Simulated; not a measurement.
# C2H4AlCl (SMILES C=[CH][AlH][Cl]): BLYP/def2-SVP

Aim: the vertical singlet–triplet gap of C2H4AlCl at BLYP/def2-SVP, from 2 runs. 

The results are computed with an electronic-structure code.

55 further runs of the same task are left out: 55 set aside as unsound or not needed. Runs told in other sessions of the task aren't counted.

## Step 1: The system as given

The species is C2H4AlCl (8 atoms), meant as a singlet with charge 0. As SMILES, `C=[CH][AlH][Cl]`. Geometry: relaxed at PBE0-D4/def2-TZVP. This is one conformer, not always the lowest.

Bond lengths: C1–C2 1.335 Å, C2–Al3 1.929 Å, Al3–Cl4 2.104 Å, C1–H5 1.088 Å, C1–H6 1.088 Å, C2–H7 1.090 Å, Al3–H8 1.576 Å. Angles: C1–C2–Al3 121.5°, C2–Al3–Cl4 116.6°, C1–C2–H7 117.1°, Al3–C2–H7 121.4°, C2–C1–H5 121.8°, C2–C1–H6 122.6°, C2–Al3–H8 125.7°, Cl4–Al3–H8 117.6°, H5–C1–H6 115.6°.

## Step 2: The energy at BLYP/def2-SVP

The input, in.yaml:

```yaml
crystal:
  periodic: [false, false, false]
  atoms:
    - {symbol: C, position_ang: [-0.360500, 1.303800, -0.310600]}
    - {symbol: C, position_ang: [0.455600, 0.478900, 0.350300]}
    - {symbol: Al, position_ang: [0.279600, -1.437300, 0.212700]}
    - {symbol: Cl, position_ang: [-1.264200, -2.156100, -1.022900]}
    - {symbol: H, position_ang: [-1.156200, 0.930300, -0.951000]}
    - {symbol: H, position_ang: [-0.276800, 2.387000, -0.246600]}
    - {symbol: H, position_ang: [1.226800, 0.936000, 0.970800]}
    - {symbol: H, position_ang: [1.187800, -2.499800, 0.941600]}
basis:
  gaussian: {orbitals: def2-SVP}
output: {orbitals: {seedname: orbitals}}
accuracy: high
hamiltonian: {xc: {name: BLYP}}
```

On the command line:

```
$ dft run in.yaml --threads 1 --pin off --max-ram 3480MiB --events-out events.jsonl --progress --plain --runs-dir runs
```

The log of the run:

```text
Warning: RAYON_NUM_THREADS=1 ignored (pool sized by the plan → 1); use --threads N
Functional definition: BLYP
  name "BLYP"
  parameter beta = 0.0042
  parameter a = 0.04918
  parameter b = 0.132
  parameter c = 0.2533
  parameter d = 0.349
  exchange = b88_x(beta = beta)
  correlation = lyp_c(a = a, b = b, c = c, d = d)
1846 factors; integrals over basis functions are off by at most 6.7e-9 eV
mean field evaluation 1: about -21242.4135 eV, gradient 5.4e1 eV
mean field evaluation 2: about -21210.1616 eV, gradient 1.1e2 eV
mean field evaluation 4: about -21250.3714 eV, gradient 1.5e1 eV
mean field evaluation 8: about -21250.9375 eV, gradient 3.2e-1 eV
mean field evaluation 16: about -21250.9379 eV, gradient 2.7e-5 eV
mean field -21250.93785259 eV, -780.9575616796 hartree, gradient 2.5e-8 eV, S^2 0.000000; 0 other end points of the search recorded, 0 dependent functions left out
reference -21250.93790948 eV, -780.9575637704 hartree; 23, 23 occupied and 61, 61 virtual orbitals, 1846 factors
Total energy: -21250.93790948 eV, -780.9575637704 hartree
```

Run time: 9.6 s. Hardware: 1 thread of Arm Neoverse N1, shared host; peak memory 0.21 GiB.

## Step 3: The triplet at the same level

The input, run.yaml:

```yaml
basis:
  gaussian:
    orbitals: def2-SVP
crystal:
  periodic: [false, false, false]
  atoms:
    - {symbol: C, position_ang: [-0.360500, 1.303800, -0.310600]}
    - {symbol: C, position_ang: [0.455600, 0.478900, 0.350300]}
    - {symbol: Al, position_ang: [0.279600, -1.437300, 0.212700]}
    - {symbol: Cl, position_ang: [-1.264200, -2.156100, -1.022900]}
    - {symbol: H, position_ang: [-1.156200, 0.930300, -0.951000]}
    - {symbol: H, position_ang: [-0.276800, 2.387000, -0.246600]}
    - {symbol: H, position_ang: [1.226800, 0.936000, 0.970800]}
    - {symbol: H, position_ang: [1.187800, -2.499800, 0.941600]}
accuracy: high
hamiltonian:
  xc: {name: BLYP}
output: {orbitals: {seedname: orbitals}}
magnetization:
  spin_polarized: true
  initial_magnetization: 2
```

On the command line:

```
$ dft run run.yaml --threads 1 --pin off --max-ram 3480MiB --events-out events.jsonl --progress --plain --runs-dir runs
```

The log of the run (excerpt; [...] marks lines left out):

```text
Warning: RAYON_NUM_THREADS=1 ignored (pool sized by the plan → 1); use --threads N
[... 9 set-up lines as earlier in the session ...]
1846 factors; integrals over basis functions are off by at most 6.7e-9 eV
mean field evaluation 1: about -21223.8218 eV, gradient 5.5e1 eV
mean field evaluation 2: about -20983.5352 eV, gradient 1.4e2 eV
mean field evaluation 4: about -21236.2457 eV, gradient 3.4e1 eV
mean field evaluation 8: about -21246.8286 eV, gradient 1.2e0 eV
mean field evaluation 16: about -21246.8334 eV, gradient 9.0e-4 eV
mean field evaluation 32: about -21240.2249 eV, gradient 2.2e1 eV
mean field evaluation 64: about -21246.5833 eV, gradient 9.8e-1 eV
mean field -21246.83342623 eV, -780.8067267930 hartree, gradient 5.8e-8 eV, S^2 2.004035; 6 other end points of the search recorded, 0 dependent functions left out
reference -21246.83348271 eV, -780.8067288686 hartree; 24, 22 occupied and 60, 62 virtual orbitals, 1846 factors
Total energy: -21246.83348271 eV, -780.8067288686 hartree
```

Wall time 28 s (1 thread of Arm Neoverse N1, shared host); peak memory 0.29 GiB.

## Step 4: Results

At BLYP/def2-SVP:

```
                                        quantity          value
                           singlet: total energy  -780.95756 Eh
                            singlet: HOMO energy       -6.72 eV
                            singlet: LUMO energy       -2.22 eV
                          singlet: HOMO–LUMO gap        4.51 eV
                           triplet: total energy  -780.80673 Eh
     triplet: HOMO energy (highest over α and β)       -3.14 eV
                                   triplet: ⟨S²⟩          2.004
vertical energy of the triplet above the singlet       4.104 eV
```

In words: At this shape the triplet lies 4.10 eV (95 kcal/mol) above the singlet.
